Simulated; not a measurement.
# RbSi2: a trial structure relaxed, part 3 of 3

Where does this trial cell of RbSi2 go when cell and atoms are let free?

DFT PBE, scalar-relativistic, plane waves, PAW. Earlier steps stand in the parts before.

### Step 4. Full relaxation

The end of the coarse run is made exact in the group found at a tolerance of 0.06 Å and reduced to its primitive cell.

The input, input.yaml:

```yaml
crystal:
  lattice:
    - [4.0635478768, 0.0, 0.0]
    - [-2.0317739384, 3.5191356908, 0.0]
    - [0.0, 0.0, 5.7514463264]
  atoms:
    - { symbol: Rb, position: [0.0, 0.0, 0.5] }
    - { symbol: Si, position: [0.3333333333, 0.6666666667, 0.0] }
    - { symbol: Si, position: [0.6666666667, 0.3333333333, 0.0] }
basis:
  ecutwfc: 420
kpoints:
  mp_grid: { grid: [12, 12, 8] }
hamiltonian:
  xc: pbe
scf:
  occupations: { method: gaussian, width: 0.1 }
output:
  forces: true
  stress: true
  eigenvalues: true
  write_density: true
  write_potential: true
  elf: true
  volumetric_format: npy
relax:
  adjacent_minimum: "off"
  f_tol: 0.01
  max_steps: 80
  cell: { stress_tol: 0.05 }
```

The run is started by

```
> dft run input.yaml --threads 1 --pin off --max-ram 2560MiB --backend cpu --events-out ev --progress --plain --runs-dir out
```

What it wrote (excerpt; [...] marks lines left out):

```text
Warning: RAYON_NUM_THREADS=1 ignored (pool sized by the plan → 1); use --threads N
[...]
Pseudopotentials: kind: paw
Pseudopotential: Rb, paw, valence charge 9, recommended cutoff 420 eV (normal), Rb.paw
Pseudopotential: Si, paw, valence charge 4, recommended cutoff 420 eV (normal), Si.paw
Functional definition: PBE
[...]
Crystal: 3 atoms, lattice volume = 82.247 Å³
[...]
  cell:  # Å, volume = 82.0393 Å³
    - [4.033391116468337, 3.839120681638941e-33, 4.648935200422154e-34]
    - [-2.0166955582341686, 3.4930191702600597, 1.3909790400245723e-33]
    - [6.579989233745033e-34, 2.6532214652197716e-33, 5.823052586024643]
  atoms:
    - { symbol: Rb, position: [1.5966427562908594e-34, -1.1249512222969356e-34, 0.5] }
    - { symbol: Si, position: [0.3333333333333333, 0.6666666666666666, -1.7766575177747146e-34] }
    - { symbol: Si, position: [0.6666666666666666, 0.3333333333333333, 1.7672786369518512e-34] }
```

Wall time 25 s (1 thread of Arm Neoverse V1, shared host); peak memory 0.4 GiB.

Relaxation path:

```
step  energy from step 1 (eV/cell)  largest force component (eV/Å)  pressure (GPa)  volume (Å³)
   1                        0.0000                          0.0000           -0.48        82.25
   2                       -0.0050                          0.0000           -0.18        82.13
   3                       -0.0058                          0.0000           -0.01        82.04
   4                       -0.0058                          0.0000           -0.01        82.04
```

Step 1 is the start. Step 4 repeats the geometry before it on a plane-wave basis chosen anew for that cell, so its energy need not be comparable with the rows above.

|  | before | after | change |
| --- | --- | --- | --- |
| a (Å) | 4.064 | 4.033 | -0.7 % |
| b (Å) | 4.064 | 4.033 | -0.7 % |
| c (Å) | 5.751 | 5.823 | +1.2 % |
| volume (Å³/atom) | 27.42 | 27.35 | -0.3 % |
| shortest distance (Å) | 2.346 | 2.329 | -0.7 % |
| space group (0.01 Å) | P6/mmm | P6/mmm | same |

Forces and stress were held to the start's 24 operations: a distortion of lower symmetry was not tested.

Density in a lattice plane of the grid's cell (edges 4.03 and 4.03 Å, at 0.000 of the third edge), which holds Si.

Ten even steps from '0' (0.03 e/Å³) to '9' (0.54 e/Å³):
```
000011346799987542110000
000112457899986532100000
001224567788775432110000
112345555555565432111001
223455432223555432211111
345665310024566543322223
567764200135777654433344
789874211368988765555566
999875334689998876556788
999875556899999865557899
988765567889998643357899
766555556788986311247898
544333445677753100246776
332222334566542001356654
211111223455532223455432
110011123456555555554321
000001123457788776542210
000000123568999875421100
000001124578999764311000
000001234689998643210000
```
Columns run along the first of these edges and rows up along the second, over one cell in 24 and 20 even steps from the bottom left corner. Atoms in the plane (fractional): Si at (0.33, 0.67), Si at (0.67, 0.33).

ELF in the same plane.

Ten even steps from '0' (0.04) to '9' (0.90):
```
000123578999999865311000
001234678899988654210000
112345666777766543211000
234455444444445554321111
455654323322345655432223
677754234322467776544445
888764345334688887655567
999864333357899987655688
999864223589999976446789
999864346899999864346899
998764467999998532246899
988655678999875333346899
876555678888643354346788
654444567776422343245777
432223455654322332345655
211112345554444444455443
100011234566777766654321
000001245688999887643210
000011356899999987532100
000012467899999876421000
```
Columns run along the first of these edges and rows up along the second, over one cell in 24 and 20 even steps from the bottom left corner. Atoms in the plane (fractional): Si at (0.33, 0.67), Si at (0.67, 0.33).

Both are smooth fields of the valence electrons: close to the nuclei they are not physical.

The highest ELF values outside the cores: 0.91 on the Si–Si line, 1.2 Å from Si; 0.81 beside Si, off the lines to its neighbours, 1.2 Å from Si.

### Step 5. Changing settings: dr2_threshold 1.0e-09

The input, input.yaml:

```yaml
crystal:
  lattice:
    - [4.0333911165, 0.0, 0.0]
    - [-2.0166955582, 3.4930191703, 0.0]
    - [0.0, 0.0, 5.823052586]
  atoms:
    - { symbol: Rb, position: [0.0, 0.0, 0.5] }
    - { symbol: Si, position: [0.3333333333, 0.6666666667, 0.0] }
    - { symbol: Si, position: [0.6666666667, 0.3333333333, 0.0] }
basis:
  ecutwfc: 420
kpoints:
  mp_grid: { grid: [12, 12, 8] }
hamiltonian:
  xc: pbe
scf:
  occupations: { method: gaussian, width: 0.1 }
  convergence: { dr2_threshold: 1.0e-09 }
output:
  forces: true
  eigenvalues: true
  stress: true
```

The run is started by

```
> dft run input.yaml --threads 1 --pin off --max-ram 2560MiB --backend cpu --events-out ev --progress --plain --runs-dir out
```

What it wrote (excerpt; [...] marks lines left out):

```text
Warning: output.stress: scf.convergence.dr2_threshold = 1e-9 eV is looser than the 3e-10 eV advised for a printed stress (1e-10 eV for each atom of the cell: 3). What an SCF threshold leaves in a stress goes as its square root, and in the free energy as the threshold itself, and one [...]
Warning: RAYON_NUM_THREADS=1 ignored (pool sized by the plan → 1); use --threads N
[...]
[... 3 set-up lines as earlier in the session ...]
[...]
Fermi energy:    6.441813 eV
[...]
--- Forces (eV/Å), atoms counted from 1 ---
  atom   1  Rb     0.00000000    -0.00000000     0.00000000
  atom   2  Si    -0.00000000    -0.00000000     0.00000000
  atom   3  Si     0.00000000     0.00000000     0.00000000
[...]
--- Stress (GPa, compression-positive) ---
       -0.023962      -0.000000       0.000000
       -0.000000      -0.023962       0.000000
        0.000000       0.000000       0.011852
  P = ⅓ Tr σ = -0.0120 GPa (-0.120 kbar)
--- Band table (eV; the first three rows and the last of 95) ---
  k-point 0: bands = ["-21.6090", "-5.7766", "-5.5071", "-5.5071", "-5.0077", "3.2237", "4.1893", "4.1893", "6.3431", "6.3601", "8.3182", "8.3182", "11.2133"]
[...]
```

Wall time 5.9 s (1 thread of Arm Neoverse V1, shared host); peak memory 0.37 GiB.

```
    run     ending  energy change  pressure (GPa)  gap (eV)  force (eV/Å)  cycles   time
 step 4  converged              0             0.0      0.00          0.00       -   25 s
variant  converged   0.0 meV/atom             0.0      0.00          0.00       9  5.9 s
```

The changed convergence setting doesn't alter the result here (within 0.5 meV/atom).

### Step 6. Results

This closing draws on all 3 parts. Changes of volume or cell count from the first structure of part 1.

| quantity | value |
| --- | --- |
| symmetry at the end (tolerance 0.05 Å) | space group P6/mmm (No. 191) |
| conventional cell | a = 4.033 Å, b = 4.033 Å, c = 5.823 Å, α = 90.00°, β = 90.00°, γ = 120.00° |
| volume | 27.35 Å³/atom |
| energy over the elements | +0.10 eV/atom |
| gap on the mesh | none (metal) |

What this shows: The space group P6/mmm (No. 191) is kept, and the volume per atom grows by 2.9 % from the first guess. The formation energy is positive, so the separate elements lie lower. No finished test with a distortion of lower symmetry is shown, so the end may be a saddle point.
